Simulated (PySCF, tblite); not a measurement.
**C₄H₆GeO₄Si: geometry, infrared bands and NMR shifts**

Wanted: the infrared bands and NMR shifts of C₄H₆GeO₄Si (`C#C[SiH2][O][Ge@H]([CH]=O)[C](=O)O`), by calculation.

The runs use tblite 0.8.0 and PySCF 2.14.0, with density-fitted response routines of our own; the level of theory stands in each step. All values are computed, except where a source is named. Atoms count from 0, in the outputs and in this text.

### 1 The starting structure

16 atoms, charge 0, multiplicity 1; geometry from: force field or distance geometry start.

Bonds of the start (Å): C0–C1 1.23, C1–Si2 1.79, Si2–O3 1.71, O3–Ge4 1.78, Ge4–C5 1.90, C5–O6 1.24, Ge4–C7 1.92, C7–O8 1.25, C7–O9 1.41, C0–H10 1.07, Si2–H11 1.47, Si2–H12 1.47, Ge4–H13 1.58, C5–H14 1.09, O9–H15 1.03.

### 2 Relaxing the molecule with GFN2-xTB

What the job is given:

```
{"job": {"kind": "relax", "xc": "GFN2-xTB", "basis": "xTB"}, "charge": 0, "multiplicity": 1}
C      4.163100    -0.460800     1.242700
C      3.043600    -0.727900     0.796100
Si     1.415600    -1.160800     0.186300
O      0.162700    -0.391500     1.051900
Ge    -0.867600     0.469000    -0.113200
C     -0.712800     2.352000     0.055400
O      0.315800     2.885700    -0.397200
C     -2.682000    -0.069200     0.207200
O     -3.532800     0.724500     0.661900
O     -2.990500    -1.406200    -0.101000
H      5.124200    -0.206400     1.631300
H      1.303700    -0.702100    -1.207500
H      1.144500    -2.602800     0.200500
H     -0.441500     0.060600    -1.579000
H     -1.491200     2.935600     0.539600
H     -3.962400    -1.690900     0.080900
```

Command:

```
$ OMP_NUM_THREADS=1 python probes_run.py task.json out
```

This one command runs all jobs of the session in turn.

What it wrote:

```text
step      E/eV     max force
  0    -855.67275    4.579
  1    -855.71469   10.530
  2    -856.17518    4.264
  3    -856.18859    3.183
  4    -856.34725    0.736
  5    -856.39269    0.760
  6    -856.46839    1.158
  7    -856.55690    1.313
  8    -856.61577    1.081
  9    -856.66184    0.725
 10    -856.69575    0.591
 11    -856.72451    0.381
 12    -856.73709    0.448
 13    -856.75925    0.385
 14    -856.77472    0.438
 15    -856.78993    0.329
 16    -856.80174    0.299
 17    -856.81105    0.265
 18    -856.81722    0.197
 19    -856.82212    0.189
 20    -856.82787    0.235
 21    -856.83610    0.312
 22    -856.84590    0.309
 23    -856.85452    0.218
 24    -856.86115    0.189
 25    -856.86714    0.225
 26    -856.87305    0.250
 27    -856.87908    0.279
 28    -856.88496    0.252
 29    -856.89072    0.217
 30    -856.89650    0.280
 31    -856.90182    0.216
 32    -856.90668    0.232
 33    -856.91158    0.205
 34    -856.91632    0.213
 35    -856.92081    0.217
 36    -856.92525    0.197
 37    -856.92979    0.237
 38    -856.93396    0.190
 39    -856.93656    0.128
 40    -856.93646    0.278
 41    -856.93930    0.136
 42    -856.94081    0.090
 43    -856.94442    0.159
 44    -856.94714    0.141
 45    -856.94976    0.115
 46    -856.95184    0.109
 47    -856.95389    0.101
 48    -856.95597    0.213
 49    -856.95787    0.103
 50    -856.95944    0.102
 51    -856.96061    0.095
 52    -856.96215    0.151
 53    -856.96480    0.202
 54    -856.96781    0.197
 55    -856.97028    0.122
 56    -856.97177    0.097
 57    -856.97268    0.088
 58    -856.97379    0.091
 59    -856.97525    0.123
 60    -856.97662    0.160
 61    -856.97780    0.105
 62    -856.97919    0.112
 63    -856.98084    0.110
 64    -856.98272    0.143
 65    -856.98455    0.120
 66    -856.98559    0.114
 67    -856.98620    0.115
 68    -856.98682    0.090
 69    -856.98788    0.098
 70    -856.98940    0.160
 71    -856.99165    0.184
 72    -856.99379    0.128
 73    -856.99163    0.713
 74    -856.99676    0.081
 75    -856.99798    0.076
 76    -856.99936    0.567
 77    -857.00257    0.109
 78    -857.00411    0.098
 79    -857.00092    1.039
 80    -857.00871    0.101
 81    -857.01013    0.080
 82    -857.01180    0.407
 83    -857.01338    0.248
 84    -857.01660    0.069
 85    -857.02048    0.131
 86    -857.02268    0.275
 87    -857.02461    0.162
 88    -857.02698    0.211
 89    -857.02927    0.134
 90    -857.03046    0.150
 91    -857.03171    0.155
 92    -857.03333    0.123
 93    -857.03469    0.137
 94    -857.03530    0.382
 95    -857.03651    0.213
 96    -857.03821    0.078
 97    -857.03944    0.065
 98    -857.04298    0.103
 99    -857.04421    0.151
100    -857.04589    0.171
101    -857.04719    0.137
102    -857.04928    0.189
103    -857.05127    0.094
104    -857.05222    0.355
105    -857.05386    0.084
106    -857.05488    0.108
107    -857.05661    0.125
108    -857.05824    0.180
109    -857.06108    0.123
110    -857.06366    0.252
111    -857.06407    0.388
112    -857.06572    0.230
113    -857.06689    0.193
114    -857.06763    0.081
115    -857.06828    0.079
116    -857.06923    0.082
117    -857.07059    0.096
118    -857.07211    0.081
119    -857.07394    0.092
120    -857.07629    0.106
121    -857.07762    0.082
122    -857.07838    0.107
123    -857.07895    0.105
124    -857.07942    0.128
125    -857.08025    0.098
126    -857.08165    0.139
127    -857.08399    0.147
128    -857.08571    0.259
129    -857.08744    0.129
130    -857.08848    0.117
131    -857.08946    0.081
132    -857.08994    0.079
133    -857.09072    0.085
134    -857.09143    0.078
135    -857.09208    0.052
136    -857.09244    0.050
137    -857.09269    0.053
138    -857.09299    0.063
139    -857.09365    0.070
140    -857.09449    0.081
141    -857.09497    0.061
142    -857.09533    0.053
143    -857.09557    0.042
144    -857.09575    0.061
145    -857.09596    0.039
146    -857.09616    0.041
147    -857.09633    0.041
148    -857.09654    0.044
149    -857.09681    0.051
150    -857.09718    0.076
151    -857.09761    0.065
152    -857.09804    0.167
153    -857.09865    0.073
154    -857.09947    0.089
155    -857.10025    0.111
156    -857.10073    0.098
157    -857.10165    0.090
158    -857.10300    0.078
159    -857.10496    0.099
160    -857.10705    0.107
161    -857.10871    0.094
162    -857.10894    0.154
163    -857.10967    0.207
164    -857.11018    0.159
165    -857.11075    0.058
166    -857.11107    0.068
167    -857.11143    0.103
168    -857.11166    0.072
169    -857.11189    0.083
170    -857.11220    0.067
171    -857.11262    0.089
172    -857.11300    0.065
173    -857.11330    0.052
174    -857.11354    0.032
175    -857.11371    0.057
176    -857.11389    0.050
177    -857.11410    0.056
178    -857.11437    0.047
179    -857.11469    0.066
180    -857.11510    0.089
181    -857.11558    0.122
182    -857.11611    0.060
183    -857.11606    0.257
184    -857.11677    0.059
185    -857.11692    0.025
186    -857.11711    0.041
187    -857.11721    0.045
188    -857.11732    0.029
189    -857.11735    0.026
190    -857.11736    0.010
```

Hardware: 1 thread of Arm Neoverse N1, shared host.

The steps of the relaxation: (not every step is listed)

```tsv
step	energy from step 0 (eV)	largest force (eV/Å)
0	0.0000	4.5791
1	-0.0419	10.5295
2	-0.5024	4.2636
3	-0.5158	3.1832
4	-0.6745	0.7364
5	-0.7199	0.7600
6	-0.7956	1.1576
7	-0.8842	1.3127
8	-0.9430	1.0814
25	-1.1944	0.2251
42	-1.2681	0.0899
59	-1.3025	0.1227
76	-1.3266	0.5667
93	-1.3619	0.1374
110	-1.3909	0.2516
127	-1.4112	0.1470
144	-1.4230	0.0607
161	-1.4360	0.0941
178	-1.4416	0.0470
185	-1.4442	0.0253
186	-1.4444	0.0410
187	-1.4445	0.0454
188	-1.4446	0.0291
189	-1.4446	0.0256
190	-1.4446	0.0101
```

Close pairs (by a distance rule), those that changed most:

```tsv
bond	before (Å)	after (Å)	change (Å)
Ge4–C5	1.897	2.034	+0.137
Ge4–C7	1.919	2.024	+0.104
C7–O9	1.406	1.326	-0.080
Si2–O3	1.706	1.637	-0.069
C1–Si2	1.792	1.858	+0.066
Ge4–H13	1.580	1.522	-0.059
C7–O8	1.249	1.197	-0.053
O9–H15	1.029	0.976	-0.053
```

The final coordinates are the input of the step that follows.

### 3 Harmonic vibrations with GFN2-xTB

What the job is given:

```
{"job": {"kind": "ir", "xc": "GFN2-xTB", "basis": "xTB"}, "charge": 0, "multiplicity": 1}
C      3.243746     0.309122     1.630628
C      2.529669    -0.414384     0.987586
Si     1.426377    -1.529590    -0.007362
O      0.355674    -0.633602    -0.862329
Ge    -0.940999     0.526568    -0.741074
C     -0.056152     2.150461     0.106141
O     -0.308879     3.283322    -0.168789
C     -2.371585    -0.385067     0.362113
O     -2.255487    -0.804505     1.476732
O     -3.482245    -0.464475    -0.357571
H      3.868927     0.940898     2.195312
H      2.176373    -2.190075    -1.073983
H      0.705137    -2.414834     0.908702
H     -1.417629     0.652734    -2.180539
H      0.722418     1.891689     0.852354
H     -4.202941    -0.909318     0.128152
```

What it wrote:

```text
mode    cm-1     km/mol
  1       8.0      0.15
  2      25.5      2.20
  3      33.8      6.20
  4      43.6      2.02
  5      50.5      0.34
  6      79.0      3.60
  7      89.3      3.15
  8     135.6      4.20
  9     172.6      9.09
 10     208.6      1.79
 11     231.9     13.80
 12     279.6      8.49
 13     309.7     23.39
 14     338.2     20.39
 15     404.7     26.38
 16     445.8     32.52
 17     504.3     99.94
 18     525.7     36.34
 19     582.4    204.32
 20     600.1    133.77
 21     616.6    112.31
 22     642.9      9.84
 23     648.2      2.09
 24     684.1     37.12
 25     686.4     28.15
 26     699.1    159.89
 27     743.8    313.54
 28     756.2    148.04
 29     766.9    250.17
 30     896.6    486.74
 31    1112.4    248.95
 32    1193.7     61.53
 33    1293.1     88.99
 34    1757.3    366.24
 35    1784.9    508.13
 36    1838.1    282.38
 37    2204.6     50.56
 38    2223.5    294.41
 39    2249.9    217.67
 40    2705.2     71.19
 41    3321.4     11.08
 42    3347.6      1.09
```

Which atoms move in the most intense modes:

```tsv
cm⁻¹	km/mol	atoms
744	313.5	H12 43 %, H11 35 %, Si2 13 %
767	250.2	H11 43 %, H12 34 %, Si2 13 %
897	486.7	O3 73 %, Si2 21 %
1112	248.9	O9 48 %, C7 24 %, H15 18 %
1757	366.2	C5 47 %, O6 38 %
1785	508.1	C7 57 %, O8 36 %
1838	282.4	H13 86 %
2224	294.4	H12 92 %
```

### 4 Shielding tensors: PBE0/pcSseg-1

Same as in step 3 but for these lines:

```diff
@@ -1,2 +1,2 @@
-{"job": {"kind": "ir", "xc": "GFN2-xTB", "basis": "xTB"}, "charge": 0, "multiplicity": 1}
+{"job": {"kind": "nmr", "xc": "PBE0", "basis": "pcSseg-1"}, "charge": 0, "multiplicity": 1}
 C      3.243746     0.309122     1.630628
```

With the program's defaults for keys left out, this is: GIAO PBE0/pcSseg-1 NMR shielding, non-relativistic, gas phase.

What it wrote:

```text
coarse grid: 70104 points
cycle   1  E = -2821.8343988924  dE =  9.559e-01  |g| = 1.636e+00  |ddm| = 4.044e+00
cycle   2  E = -2820.5905578924  dE =  1.244e+00  |g| = 3.015e+00  |ddm| = 2.984e+00
cycle   3  E = -2822.2018047240  dE = -1.611e+00  |g| = 4.759e-01  |ddm| = 2.339e+00
cycle   4  E = -2822.2378597878  dE = -3.606e-02  |g| = 1.920e-01  |ddm| = 3.627e-01
cycle   5  E = -2822.2431432419  dE = -5.283e-03  |g| = 6.739e-02  |ddm| = 1.354e-01
cycle   6  E = -2822.2439493342  dE = -8.061e-04  |g| = 1.875e-02  |ddm| = 5.595e-02
cycle   7  E = -2822.2440090761  dE = -5.974e-05  |g| = 6.712e-03  |ddm| = 1.599e-02
cycle   8  E = -2822.2440171395  dE = -8.063e-06  |g| = 2.018e-03  |ddm| = 4.863e-03
final grid: 146864 points
cycle   9  E = -2822.2440488776  dE =  1.866e-06  |g| = 3.826e-03  |ddm| = 4.104e-03
cycle  10  E = -2822.2440402429  dE =  8.635e-06  |g| = 7.737e-03  |ddm| = 7.023e-03
cycle  11  E = -2822.2440515833  dE = -1.134e-05  |g| = 5.680e-04  |ddm| = 4.606e-03
cycle  12  E = -2822.2440516407  dE = -5.745e-08  |g| = 8.497e-05  |ddm| = 4.416e-04
cycle  13  E = -2822.2440516421  dE = -1.408e-09  |g| = 2.281e-05  |ddm| = 7.610e-05
cycle  14  E = -2822.2440516422  dE = -5.684e-11  |g| = 8.748e-06  |ddm| = 1.787e-05
converged SCF energy = -2822.2440516422

GIAO shielding tensors (ppm)
atom      isotropic    diamagn.    paramagn.     s11        s22        s33       span
  0 C       83.301     261.128    -177.827      0.640      5.760    243.503    242.863
  1 C       93.794     261.427    -167.633    -11.146      4.733    287.795    298.941
  2 Si     397.212     880.481    -483.269    353.058    383.200    455.378    102.320
  3 O      313.589     405.272     -91.683    260.897    312.688    367.183    106.286
  4 Ge    1441.374    2755.023   -1313.649   1278.688   1439.375   1606.059    327.371
  5 C      -43.853     254.276    -298.129   -122.758    -85.636     76.835    199.593
  6 O     -555.142     397.136    -952.279  -1511.920   -525.061    371.555   1883.475
  7 C        9.000     257.529    -248.529    -92.262     46.254     73.009    165.270
  8 O     -147.105     404.054    -551.159   -430.785   -234.899    224.370    655.155
  9 O      103.175     390.523    -287.348    -61.887    140.891    230.520    292.407
 10 H       29.578      33.153      -3.575     24.655     24.825     39.254     14.600
 11 H       26.339      27.877      -1.538     22.405     24.752     31.860      9.455
 12 H       26.185      29.664      -3.479     22.636     25.328     30.590      7.954
 13 H       26.017      27.681      -1.664     19.680     21.484     36.887     17.206
 14 H       19.249      31.836     -12.587     15.519     18.468     23.759      8.240
 15 H       24.964      28.142      -3.178     18.522     22.786     33.583     15.061
```

It took 2 min on 1 thread of Arm Neoverse N1, shared host; peak memory 1 GiB.

Shifts follow as δ = σ(reference) − σ, with reference shieldings (ppm) from runs at the same level and on the same kind of geometry: ¹H TMS 31.72, ¹³C TMS 186.9, ²⁹Si TMS 349.2, ¹⁷O H2O 336.1, ⁷³Ge GeMe4 1331. The references are single molecules in the gas phase, so shifts against H2O, NH3, PH3, H3PO4 or CFCl3 are not on the usual liquid scales and can be off by tens of ppm.

```tsv
atoms	environment	σ (ppm)	δ (ppm)
C5	carbonyl carbon	-43.9	230.8
C7	carbonyl carbon	9.0	177.9
C0	terminal alkyne carbon	83.3	103.6
C1	alkyne carbon	93.8	93.1
H14	hydrogen on a carbonyl carbon	19.25	12.47
H15	hydrogen on an acid hydroxyl oxygen	24.96	6.75
H13	hydrogen on a germanium bonded to 2 C, O	26.02	5.70
H12	hydrogen on a silicon bonded to C, O	26.18	5.53
H11	hydrogen on a silicon bonded to C, O	26.34	5.38
H10	hydrogen on a terminal alkyne carbon	29.58	2.14
Si2	silicon bonded to C, O, 2 H	397.2	-48.1
O6	carbonyl oxygen	-555.1	891.2
O8	carbonyl oxygen	-147.1	483.2
O9	acid hydroxyl oxygen	103.2	232.9
O3	oxygen bonded to Ge, Si	313.6	22.5
Ge4	germanium bonded to 2 C, O, H	1441	-110
```

Charges from the same density, by scheme (e):

```tsv
atoms	Mulliken	IAO	Hirshfeld	ESP fit
C0	-0.17	-0.18	-0.07	-0.30
C1	-0.22	-0.36	-0.16	-0.20
Si2	0.89	1.02	0.41	0.59
O3	-0.84	-0.85	-0.33	-0.42
Ge4	0.98	0.88	0.44	0.27
C5	-0.02	0.05	0.07	0.42
O6	-0.31	-0.33	-0.20	-0.41
C7	0.17	0.31	0.13	0.60
O8	-0.38	-0.43	-0.26	-0.51
O9	-0.35	-0.46	-0.17	-0.59
```

Mayer bond orders: C0–C1 2.54, C1–Si2 0.89, Si2–O3 0.97, O3–Ge4 0.75, Ge4–C5 0.82, C5–O6 1.98, Ge4–C7 0.70, C7–O8 1.91, C7–O9 1.11.

Orbitals, density, ELF and potential are computed afterwards from the orbital file.

Frontier orbitals at PBE0/pcSseg-1, with the share of their density that lies nearest to each atom:

```tsv
orbital	energy (eV)	lies on
HOMO	-7.15	O6 42 %; H14 12 %; C5 12 %
LUMO	-1.93	C5 36 %; O6 26 %; Ge4 10 %
```

ELF in a plane through or near 6 of the atoms.

Values, 10 rows by 14 columns:
```
0.00 0.00 0.00 0.00 0.00 0.00 0.00 0.00 0.00 0.00 0.00 0.00 0.00 0.00
0.00 0.00 0.00 0.00 0.00 0.00 0.00 0.00 0.00 0.00 0.00 0.00 0.00 0.00
0.00 0.00 0.00 0.00 0.00 0.31 0.98 0.61 0.00 0.00 0.00 0.00 0.00 0.00
0.00 0.00 0.00 0.15 0.13 0.55 1.00 0.46 0.01 0.02 0.02 0.01 0.00 0.00
0.00 0.00 0.26 0.73 0.42 0.86 0.16 0.05 0.25 0.50 0.73 0.79 0.02 0.00
0.00 0.00 0.63 0.32 0.87 0.48 0.01 0.13 0.59 0.71 0.79 0.48 0.00 0.00
0.00 0.00 0.55 0.48 0.27 0.30 0.98 0.62 0.31 0.07 0.02 0.01 0.00 0.00
0.00 0.00 0.00 0.00 0.00 0.17 0.23 0.70 0.20 0.00 0.00 0.00 0.00 0.00
0.00 0.00 0.00 0.00 0.00 0.00 0.41 0.64 0.16 0.00 0.00 0.00 0.00 0.00
0.00 0.00 0.00 0.00 0.00 0.00 0.00 0.00 0.00 0.00 0.00 0.00 0.00 0.00
```
The map spans 13.7 Å across and 11.8 Å up, centred on the molecule. Atoms in the plane (x, y in Å): C0 (-3.5, -0.2), C1 (-2.6, 0.5), C7 (2.3, 0.3), O9 (3.5, 0.3), H12 (-0.8, 2.4), H14 (-0.9, -1.9).

log10 of the density (e/Å³) in the same plane.

Ten even steps from ' ' (-4.0) to '@' (0.9):
```
                                                        
                                                        
                    ........                            
                ....::------::..                        
              ..::--==++++++--::..                      
            ..::--==++**##**++--::......                
        ::--====++++**##%%##++==--------------::        
      ..--==++****########**++====++++++****++==::      
    ..::==++**##%%%%##****++++++**######%%%%##++--..    
    ::--++**%%%%@@%%##**++++++++##%%@@%%@@@@##**--..    
    ::==**##%%@@%%##**++====++**########%%%%**++::      
    ::--++######****++++++++**********++++++==--..      
    ..--==++++++++==++########****++====----::..        
      ..::----------++##%%%%####++==--::..              
            ......::==++**######++==::                  
                  ..::==++######++==..                  
                    ..--++******==--                    
                      ..--======--..                    
                          ......                        
                                                        
```
The map spans 13.7 Å across and 11.8 Å up, centred on the molecule. Atoms in the plane (x, y in Å): C0 (-3.5, -0.2), C1 (-2.6, 0.5), C7 (2.3, 0.3), O9 (3.5, 0.3), H12 (-0.8, 2.4), H14 (-0.9, -1.9).

On the surface of density 0.002 e/bohr³ the electrostatic potential runs from -1.28 V near O8 to 2.44 V near H15.

### 5 Summary of results

| quantity | value |
| --- | --- |
| strongest single infrared mode (GFN2-xTB) | 1785 cm⁻¹, 508 km/mol |
| zero-point energy (GFN2-xTB) | 53.2 kcal/mol |
| ¹³C shifts against TMS (PBE0/pcSseg-1) | 230.8, 177.9, 103.6, 93.1 ppm |
| ¹H shifts against TMS (PBE0/pcSseg-1) | 12.47, 6.75, 5.70, 5.53, 5.38, 2.14 ppm |
| ²⁹Si shifts against TMS (PBE0/pcSseg-1) | -48.1 ppm |
| ¹⁷O shifts against H2O (PBE0/pcSseg-1) | 891.2, 483.2, 232.9, 22.5 ppm |
| ⁷³Ge shifts against GeMe4 (PBE0/pcSseg-1) | -110 ppm |
| surface potential, least and greatest | -1.28 V and 2.44 V |

**Reading.** Over 190 steps the energy fell by 1.445 eV; of the close pairs, Ge4–C5 changed most, 1.897 to 2.034 Å. All 42 modes are real, so the xTB geometry is a minimum. The strongest single mode, at 1785 cm⁻¹, moves mainly C7 and O8. GFN2-xTB is a fitted tight-binding method: band positions and strengths are rough. Its intensities can rank the bands wrongly. At PBE0/pcSseg-1: The widest tensor belongs to O6: span 1883 ppm, with a paramagnetic part of -952 ppm. By nearest atom (PBE0/pcSseg-1), the HOMO sits on O6 42 %; H14 12 % and the LUMO on C5 36 %; O6 26 %. Spin-orbit coupling is left out, which matters for shieldings and couplings at and beside the heavy atoms.
